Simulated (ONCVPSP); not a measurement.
# An ONCV potential for fermium, from input to tests

Do these settings give a usable potential? It is generated, then checked for transferability, scattering, ghosts and hardness.

The numbers are computed with ONCVPSP 4.0.1 (LDA (Perdew-Wang 92), scalar-relativistic, spin-unpolarised reference atom).

**1. The atom and the settings**

Typed settings, in words:

```json
{
  "element": "fermium (Fm, Z = 100)",
  "type": "optimised norm-conserving Vanderbilt (ONCV)",
  "frozen core": "[Xe] 4f14 5d10",
  "valence charge": "22",
  "reference configuration": "5f12 6s2 6p6 7s1 (charge +1)",
  "partial waves": "6s+7s: rc 2.25 bohr, ncon 4, nbas 7, qcut 4.6 1/bohr, 2 projectors; 6p: rc 2.10 bohr, ncon 4, nbas 8, qcut 7.9 1/bohr, 1 projector; d scattering state at 0.12 Ha: rc 2.05 bohr, ncon 4, nbas 7, qcut 5 1/bohr, 2 projectors, debl 1.5 Ha; 5f: rc 0.90 bohr, ncon 4, nbas 7, qcut 11.6 1/bohr, 1 projector",
  "local potential": "polynomial inside 0.65 bohr (lpopt 5, dvloc0 0 Ha)",
  "core correction": "polynomial model core, fcfact 0.7"
}
```

The nodes and maxima of the atom's own shells, from an earlier all-electron run, set the scale for the radii.

All-electron outer shells of the reference configuration (LDA (PZ), scalar-relativistic, ld1.x):

```
shell  level (eV)  outermost node (bohr)  outermost maximum (bohr)
   6s      -67.31                   0.66                      1.14
   6p      -32.06                   0.76                      1.39
   5f      -12.04                   0.37                      0.82
   7s       -9.89                   1.50                      2.99
   6d       -6.53                   0.91                      2.24
   7p       -5.26                   1.96                      4.24
```

**2. Generation**

Input file Fm.dat:

```
# ATOM AND REFERENCE CONFIGURATION
# atsym  z   nc   nv     iexc    psfile
  Fm 100.00   13    4  -001012      upf
#
#   n    l    f
    1    0    2.00
    2    0    2.00
    2    1    6.00
    3    0    2.00
    3    1    6.00
    3    2   10.00
    4    0    2.00
    4    1    6.00
    4    2   10.00
    4    3   14.00
    5    0    2.00
    5    1    6.00
    5    2   10.00
    5    3   12.00
    6    0    2.00
    6    1    6.00
    7    0    1.00
#
# PSEUDOPOTENTIAL AND OPTIMIZATION
# lmax
    3
#
#   l,   rc,      ep,       ncon, nbas, qcut
    0    2.25    0.00    4    7    4.60
    1    2.10    0.00    4    8    7.90
    2    2.05    0.12    4    7    5.00
    3    0.90    0.00    4    7   11.60
#
# LOCAL POTENTIAL
# lloc, lpopt,  rc(5),   dvloc0
    4    5    0.65    0.00
#
# VANDERBILT-KLEINMAN-BYLANDER PROJECTORs
# l, nproj, debl
    0    2    3.80
    1    1    2.40
    2    2    1.50
    3    1    2.00
#
# MODEL CORE CHARGE
# icmod, fcfact, rcfact
    1    0.70    0.00
#
# LOG DERIVATIVE ANALYSIS
# epsh1, epsh2, depsh
   -4.00    5.00    0.02
#
# OUTPUT GRID
# rlmax, drl
    6.00    0.01
#
# TEST CONFIGURATIONS
# ncnf
    4
# nvcnf
#   n    l    f
    4
    5    3   12.00
    6    0    2.00
    6    1    6.00
    7    0    2.00
#
    4
    5    3   12.00
    6    0    2.00
    6    1    6.00
    7    0    0.00
#
    4
    5    3   11.00
    6    0    2.00
    6    1    6.00
    7    0    0.00
#
    5
    5    3   12.00
    6    0    2.00
    6    1    6.00
    7    0    0.00
    6    2    1.00
#
```

Launch:

```
oncvpsp.x < Fm.dat > Fm.out
```

Output in Fm.out (without the consistency checks and plot data):

```text
ONCVPSP  (Optimized Norm-Conservinng Vanderbilt PSeudopotential)
scalar-relativistic version 4.0.1

#   n    l    f        energy (Ha)
    1    0    2.00    -5.2513542E+03
    2    0    2.00    -1.0148953E+03
    2    1    6.00    -8.1385101E+02
    3    0    2.00    -2.6298896E+02
    3    1    6.00    -2.0831938E+02
    3    2   10.00    -1.6732176E+02
    4    0    2.00    -7.0252548E+01
    4    1    6.00    -5.2485472E+01
    4    2   10.00    -3.6878726E+01
    4    3   14.00    -2.1081870E+01
    5    0    2.00    -1.6331233E+01
    5    1    6.00    -1.0619046E+01
    5    2   10.00    -5.2698790E+00
    5    3   12.00    -4.4256747E-01
    6    0    2.00    -2.4738530E+00
    6    1    6.00    -1.1782494E+00
    7    0    1.00    -3.6328379E-01

Reference configufation results
  iterations    33
  all-electron total energy (Ha)   -3.47166060D+04

Begin loop to  construct optimized pseudo wave functions
and semi-local pseudopoentials for all angular momenta

Calculating optimized projector #   1

 for l=   0

    Fraction of norm inside rc  0.981957
    Optimizing pswf for qcut=   4.61 a_B^-1,  ecut=  10.62 Ha
    Residual kinetic energy error=  5.08D-05 Ha

    Energy error per electron        Cutoff
         Ha          eV             Ha
         0.01000     0.27211        3.39
         0.00100     0.02721        7.07
         0.00010     0.00272        9.81
         0.00001     0.00027       22.83

Calculating optimized projector #   2

 for l=   0

    Fraction of norm inside rc  0.123226
    Optimizing pswf for qcut=   4.61 a_B^-1,  ecut=  10.62 Ha
    Residual kinetic energy error=  1.70D-04 Ha

    Energy error per electron        Cutoff
         Ha          eV             Ha
         0.01000     0.27211        2.97
         0.00100     0.02721        8.22
         0.00010     0.00272       12.19
         0.00001     0.00027       30.65

Calculating optimized projector #   1

 for l=   1

    Fraction of norm inside rc  0.831169
    Optimizing pswf for qcut=   7.89 a_B^-1,  ecut=  31.16 Ha
    Residual kinetic energy error=  1.76D-08 Ha

    Energy error per electron        Cutoff
         Ha          eV             Ha
         0.01000     0.27211       12.28
         0.00100     0.02721       17.25
         0.00010     0.00272       21.12
         0.00001     0.00027       24.15

WARNING wellstate: moderately localized bound state found for n= 6 l=  2
WARNING scattering state with energy  0.05000000
WARNING will be used for the first projector

   Wellstate for l =  2  n =  7
     eigenvalue =   0.0500
     asymptotic potential =   0.5500
     half-point radius =  9.6229

   Wellstate for l =  2  n =  8
     eigenvalue =   1.5500
     asymptotic potential =   2.0500
     half-point radius =  4.5257

Calculating optimized projector #   1

 for l=   2

    Fraction of norm inside rc  0.104478
    Optimizing pswf for qcut=   5.01 a_B^-1,  ecut=  12.55 Ha
    Residual kinetic energy error=  2.97D-05 Ha

    Energy error per electron        Cutoff
         Ha          eV             Ha
         0.01000     0.27211        3.96
         0.00100     0.02721        5.79
         0.00010     0.00272        7.68
         0.00001     0.00027       23.61

Calculating optimized projector #   2

 for l=   2

    Fraction of norm inside rc  0.112830
    Optimizing pswf for qcut=   5.01 a_B^-1,  ecut=  12.55 Ha
    Residual kinetic energy error=  1.76D-04 Ha

    Energy error per electron        Cutoff
         Ha          eV             Ha
         0.01000     0.27211        5.58
         0.00100     0.02721        7.31
         0.00010     0.00272       13.90
         0.00001     0.00027       32.57

Calculating optimized projector #   1

 for l=   3

    Fraction of norm inside rc  0.396756
    Optimizing pswf for qcut=  11.58 a_B^-1,  ecut=  67.02 Ha
    Residual kinetic energy error=  1.91D-02 Ha

    Energy error per electron        Cutoff
         Ha          eV             Ha
         0.01000     0.27211       74.45
         0.00100     0.02721      217.39
         0.00010     0.00272      256.24
         0.00001     0.00027      341.77

Construct Vanderbilt / Kleinmman-Bylander projectors

B matrix Hermiticity error, ll=   0
   1   2    2.7859E-04

  Orthonormal projector coefficients  3.7111E+01  1.5274E+00

B matrix Hermiticity error, ll=   2
   1   2    6.5977E-05

  Orthonormal projector coefficients  1.1545E+01  7.0827E-01

Model core correction analysis
  based on d2Exc/dn_idn_j

d2excae - all-electron derivatives

   -1.457229D-02   -1.378948D-02   -9.942709D-03   -1.190189D-03
   -1.378939D-02   -1.923887D-02   -1.527717D-02   -1.352706D-03
   -9.942600D-03   -1.527712D-02   -1.665504D-02   -1.841585D-03
   -1.190190D-03   -1.352713D-03   -1.841626D-03   -6.871343D-04

d2excps - pseudofunction derivatives with no core correction

   -2.609750D-02   -2.311260D-02   -1.345831D-02   -1.903320D-03
   -2.311259D-02   -2.472880D-02   -1.541863D-02   -2.015267D-03
   -1.345826D-02   -1.541856D-02   -1.810157D-02   -1.876263D-03
   -1.903344D-03   -2.015422D-03   -1.876305D-03   -7.576181D-04

rms 2nd derivative error    4.779950E-03

Polynomial model core charge

d2excps - pseudofunction derivatives with core correction

   -1.533500D-02   -1.442333D-02   -1.089824D-02   -1.176517D-03
   -1.442332D-02   -1.501594D-02   -1.309481D-02   -1.160877D-03
   -1.089813D-02   -1.309470D-02   -1.672050D-02   -1.733601D-03
   -1.176517D-03   -1.160878D-03   -1.733641D-03   -6.756344D-04

rms 2nd derivative error    1.384557E-03

Pseudoatom total energy -164.328395

Diagnostic tests using Vanderbilt-Kleinman-Bylander pseudopotentials
  1 or more projectors used as specified by nproj input data

   l    rcore       rmatch      e in        delta e   norm test  slope test

   0   2.2634663   2.3321900  -2.4738530   0.0000059   1.0005231   1.0005093
   0   2.2634663   2.3321900  -0.3632838   0.0000012   1.0000229   1.0000173

   1   2.1066785   2.1706418  -1.1782494  -0.0000024   0.9999968   1.0000037

   2   2.0568676   2.1193186   0.0500000   0.0000050   1.0001300   1.0001300
   2   2.0568676   2.1193186   1.5500000   0.0000021   1.0002982   1.0002982

   3   0.9009175   0.9282713  -0.4425675   0.0002699   1.0000715   0.9999521

 Testing for bound ghosts
   n   l    E NL Schr. Eq   E Basis Diag.   E Cutoff

       0                      -37.004446     37.38  WARNING - GHOST(-)
       0                       -2.932965     37.38  WARNING - GHOST(-)
   1   0       -2.473847       -2.473701     37.38
   2   0       -0.363283       -0.353658     37.38

       1                      -29.161444     50.31  WARNING - GHOST(-)
   2   1       -1.178252       -1.178235     50.31

       2                      -10.515714     60.92  WARNING - GHOST(-)
   3   2       -0.239813       -0.225975     60.92

   4   3       -0.442298       -0.403668    264.70

 Testing for highly-localized positive-energy ghosts
       l    <radius>/rc     E Basis Diag.   E Cutoff

       1        0.983977        0.335271     50.31  WARNING - GHOST(+)

Test configuration 0

   n   l     f        eae           eps        diff
   1   0  2.0000-5251.35424467
   2   0  2.0000-1014.89527914
   2   1  6.0000 -813.85100743
   3   0  2.0000 -262.98895995
   3   1  6.0000 -208.31938256
   3   2 10.0000 -167.32176387
   4   0  2.0000  -70.25254818
   4   1  6.0000  -52.48547238
   4   2 10.0000  -36.87872566
   4   3 14.0000  -21.08187036
   5   0  2.0000  -16.33123309
   5   1  6.0000  -10.61904598
   5   2 10.0000   -5.26987904
   5   3 12.0000   -0.44256747   -0.44229758    2.70D-04
   6   0  2.0000   -2.47385303   -2.47384712    5.91D-06
   6   1  6.0000   -1.17824944   -1.17825180   -2.36D-06
   7   0  1.0000   -0.36328379   -0.36328255    1.24D-06

    Total energies and differences
      AE_ref= -3.47166060D+04  AE_tst= -3.47166060D+04  dif=  0.00D+00
      PS_ref= -1.64328395D+02  PS_tst= -1.64328395D+02  dif= -1.76D-12
      PSP excitation error=  1.76D-12

Test configuration 1

   n   l     f        eae           eps        diff
   1   0  2.0000-5251.09997366
   2   0  2.0000-1014.64193495
   2   1  6.0000 -813.59765633
   3   0  2.0000 -262.73643340
   3   1  6.0000 -208.06686406
   3   2 10.0000 -167.06922198
   4   0  2.0000  -69.99987961
   4   1  6.0000  -52.23277698
   4   2 10.0000  -36.62603407
   4   3 14.0000  -20.82927116
   5   0  2.0000  -16.07842466
   5   1  6.0000  -10.36603212
   5   2 10.0000   -5.01648429
   5   3 12.0000   -0.18865769   -0.18811311    5.45D-04
   6   0  2.0000   -2.21829020   -2.21851450   -2.24D-04
   6   1  6.0000   -0.92357165   -0.92385737   -2.86D-04
   7   0  2.0000   -0.15645316   -0.15646040   -7.24D-06

    Total energies and differences
      AE_ref= -3.47166060D+04  AE_tst= -3.47168634D+04  dif= -2.57D-01
      PS_ref= -1.64328395D+02  PS_tst= -1.64586059D+02  dif= -2.58D-01
      PSP excitation error=  2.00D-04

Test configuration 2

   n   l     f        eae           eps        diff
   1   0  2.0000-5251.64627142
   2   0  2.0000-1015.18577148
   2   1  6.0000 -814.14150634
   3   0  2.0000 -263.27812608
   3   1  6.0000 -208.60853392
   3   2 10.0000 -167.61095338
   4   0  2.0000  -70.54191964
   4   1  6.0000  -52.77488119
   4   2 10.0000  -37.16812542
   4   3 14.0000  -21.37112351
   5   0  2.0000  -16.62075245
   5   1  6.0000  -10.90886002
   5   2 10.0000   -5.56023669
   5   3 12.0000   -0.73326668   -0.73348807   -2.21D-04
   6   0  2.0000   -2.76703745   -2.76680788    2.30D-04
   6   1  6.0000   -1.46901233   -1.46851917    4.93D-04

    Total energies and differences
      AE_ref= -3.47166060D+04  AE_tst= -3.47161322D+04  dif=  4.74D-01
      PS_ref= -1.64328395D+02  PS_tst= -1.63854287D+02  dif=  4.74D-01
      PSP excitation error= -3.41D-04

Test configuration 3

   n   l     f        eae           eps        diff
   1   0  2.0000-5252.23839751
   2   0  2.0000-1015.78686302
   2   1  6.0000 -814.74223754
   3   0  2.0000 -263.88852570
   3   1  6.0000 -209.21897723
   3   2 10.0000 -168.22111143
   4   0  2.0000  -71.15075354
   4   1  6.0000  -53.38330765
   4   2 10.0000  -37.77652954
   4   3 14.0000  -21.98058618
   5   0  2.0000  -17.22626178
   5   1  6.0000  -11.51078640
   5   2 10.0000   -6.15484052
   5   3 11.0000   -1.29008153   -1.28643923    3.64D-03
   6   0  2.0000   -3.30569453   -3.31286493   -7.17D-03
   6   1  6.0000   -1.96271503   -1.95948454    3.23D-03

    Total energies and differences
      AE_ref= -3.47166060D+04  AE_tst= -3.47151241D+04  dif=  1.48D+00
      PS_ref= -1.64328395D+02  PS_tst= -1.62849266D+02  dif=  1.48D+00
      PSP excitation error=  2.77D-03

Test configuration 4

   n   l     f        eae           eps        diff
   1   0  2.0000-5251.32477841
   2   0  2.0000-1014.86413467
   2   1  6.0000 -813.81984632
   3   0  2.0000 -262.95839299
   3   1  6.0000 -208.28882629
   3   2 10.0000 -167.29103415
   4   0  2.0000  -70.22195646
   4   1  6.0000  -52.45484207
   4   2 10.0000  -36.84804331
   4   3 14.0000  -21.05126745
   5   0  2.0000  -16.30009813
   5   1  6.0000  -10.58760944
   5   2 10.0000   -5.23779128
   5   3 12.0000   -0.40966558   -0.41092372   -1.26D-03
   6   0  2.0000   -2.43904235   -2.44140729   -2.36D-03
   6   1  6.0000   -1.14570792   -1.14464778    1.06D-03
   6   2  1.0000   -0.22021156   -0.21985616    3.55D-04

    Total energies and differences
      AE_ref= -3.47166060D+04  AE_tst= -3.47164806D+04  dif=  1.25D-01
      PS_ref= -1.64328395D+02  PS_tst= -1.64202498D+02  dif=  1.26D-01
      PSP excitation error= -4.98D-04
```

Run time: 4.2 s. Hardware: 1 thread, shared host.

The projector energies used in the d channel were 0.050, 1.550 Ha; the program set a typed value aside.

All-electron and pseudo partial waves u(r) = r·R(r), from the program's wave files:

```csv
r (bohr),6s AE,6s PS
0.113,-0.2434,0.1566
0.225,0.4163,0.3024
0.338,-0.1816,0.4399
0.450,-0.5987,0.5676
0.563,-0.4080,0.6831
0.675,0.0629,0.7782
0.788,0.5266,0.8505
0.900,0.8519,0.8967
1.013,1.0294,0.9176
1.125,1.0853,0.9140
1.238,1.0585,0.8877
1.350,0.9825,0.8424
1.463,0.8807,0.7809
1.575,0.7711,0.7084
1.688,0.6621,0.6282
1.800,0.5616,0.5460
1.913,0.4704,0.4649
2.025,0.3913,0.3899
2.138,0.3227,0.3224
2.250,0.2650,0.2649
2.363,0.2163,0.2162
2.475,0.1761,0.1760
2.588,0.1426,0.1425
2.700,0.1154,0.1153
2.813,0.0929,0.0929
2.925,0.0748,0.0748
```

Densities times 4π (e/bohr³); a dash where the program caps the true core:

```
r (bohr)  pseudo valence  true core  model core
   0.113           4.086          –       209.6
   0.338           9.372          –       186.4
   0.563           29.29      138.3       115.8
   0.788            24.7      43.32       42.32
   1.013           15.29      9.465       9.465
   1.238           9.002       1.83        1.83
   1.463           5.184     0.3467      0.3467
   1.688           2.859    0.06628     0.06628
   1.913           1.526    0.01289     0.01289
   2.138          0.8126   0.002547    0.002547
   2.363          0.4443  0.0005103   0.0005103
   2.588          0.2536  0.0001036   0.0001036
   2.813          0.1524  2.127e-05   2.127e-05
```

**3. The configuration tests of the same run**

The tests as a table, with energies relative to 5f12 6s2 6p6 7s1.

| valence configuration | charge | ΔE all-electron (eV) | error AE − PS (meV) |
| --- | --- | --- | --- |
| 5f12 6s2 6p6 7s2 | 0 | -7.006 | +5.4 |
| 5f12 6s2 6p6 7s0 | +2 | 12.892 | -9.3 |
| 5f11 6s2 6p6 7s0 | +3 | 40.325 | +75 |
| 5f12 6s2 6p6 6d1 7s0 | +1 | 3.412 | -14 |

**4. Does it scatter like the atom?**

Taken from the files of the generation run. The phase is arctan(r·R′/R) of the radial function R, unwrapped, with energies in Ha. A pole is an energy at which the radial function vanishes at the test radius. The pseudo phase is shifted by a multiple of π to meet the all-electron one at the reference energy. Levels narrower than the energy grid can be missing from the poles. Where the grid stepped over a known ghost or core level, its pole and its step of π were put in at the level's energy. The last column is the largest difference on the grid between −0.5 and +0.5 Ha.

| channel | radius (bohr) | reference (Ha) | poles AE | poles PS | window around the reference with phases within 0.05 rad (Ha) | largest difference near zero (rad) |
| --- | --- | --- | --- | --- | --- | --- |
| s | 2.29 | -0.36 | -2.36, 2.76 | -2.93, -2.36, 2.76 | -2.9 to 4.9 | 0.001 |
| p | 2.13 | -1.18 | -0.56 | -0.59, 0.64 | below -0.1 | 1.374 |
| d | 2.08 | 0.05 | 1.59 | 1.59 | below 3.8 | 0.000 |
| f | 0.91 | -0.44 | none | none | the whole range | 0.000 |

Phases (rad) along the scan:

```csv
E (Ha),p AE,p PS,f AE,f PS
-3.98,1.321,1.320,0.531,0.521
-3.50,1.286,1.284,0.366,0.356
-3.02,1.230,1.228,0.165,0.157
-2.54,1.125,1.121,-0.065,-0.072
-2.06,0.843,0.833,-0.305,-0.309
-1.58,-0.388,-0.401,-0.529,-0.531
-1.10,-1.323,-1.323,-0.721,-0.722
-0.62,-1.554,-1.562,-0.877,-0.877
-0.14,-1.673,-1.716,-1.001,-1.001
0.34,-1.775,-3.149,-1.099,-1.099
0.82,-1.912,-4.808,-1.178,-1.178
1.30,-2.184,-4.968,-1.242,-1.243
1.78,-2.971,-5.198,-1.295,-1.296
2.26,-3.979,-5.833,-1.339,-1.342
2.74,-4.340,-6.987,-1.378,-1.380
3.22,-4.485,-7.440,-1.411,-1.414
3.70,-4.564,-7.606,-1.440,-1.444
4.18,-4.615,-7.691,-1.465,-1.470
4.66,-4.652,-7.744,-1.489,-1.494
```

**5. Plane-wave cutoff and ghosts**

From the same output: the cutoffs (Ha) at which the residual kinetic energy of the hardest occupied pseudo-wave falls to 1 and 0.1 mHa per electron are 217 Ha and 256 Ha.

The program's own ghost test: GHOST(-) flagged for s at -1006.9 eV, s at -79.8 eV, p at -793.5 eV, d at -286.1 eV; GHOST(+) flagged for p at 9.1 eV.

Cutoff (Ha) at which the first wave of each channel reaches a given error (Ha per electron):

```
  error     s     p     d      f
1.0e-02   3.4  12.3   4.0   74.5
3.2e-03   4.2  15.0   4.9  139.6
1.0e-03   7.1  17.2   5.8  217.4
3.2e-04   8.6  19.2   6.7  239.4
1.0e-04   9.8  21.1   7.7  256.2
3.2e-05  13.7  22.6  12.3  275.3
1.0e-05  22.8  24.1  23.6  341.8
```

**6. Results**

```
                                                quantity                                                               value
  cutoffs for 1 and 0.1 mHa per electron, occupied waves                                                   217 Ha and 256 Ha
                                            bound ghosts  s at -1006.94 eV, s at -79.81 eV, p at -793.52 eV, d at -286.15 eV
                                          GHOST(+) flags                                                           p at 9 eV
                            largest test error (AE − PS)                                       +75 meV, for 5f11 6s2 6p6 7s0
largest phase difference near zero energy, channels read                                                           1.374 rad
 rms error of d²Exc/dn², without and with the model core                                                   4.78 and 1.38 mHa
                 projector energies reset by the program                                                  d: 0.050, 1.550 Ha
```

In words: It has a bound ghost (s, p, d), a state that the atom doesn't have, and that rules the file out. The worst unpolarised test, 5f11 6s2 6p6 7s0, is off by 75 meV on 40.3 eV; by total energies transferability rates as fair. By its cutoff, 217 Ha for the looser tolerance, it is very hard. At the looser tolerance the 5f wave is the slowest; 6p needs 17 Ha. Near zero energy the largest phase difference among the channels read is 1.37 rad, in the p channel. The pseudo curves have poles with no partner nearby in the atom's: s at -2.93 Ha, p at 0.64 Ha. At positive energy that is a spurious or a displaced resonance. The program also flags highly localised states, GHOST(+) (p). These are tests on the free atom; a crystal test is still owed.
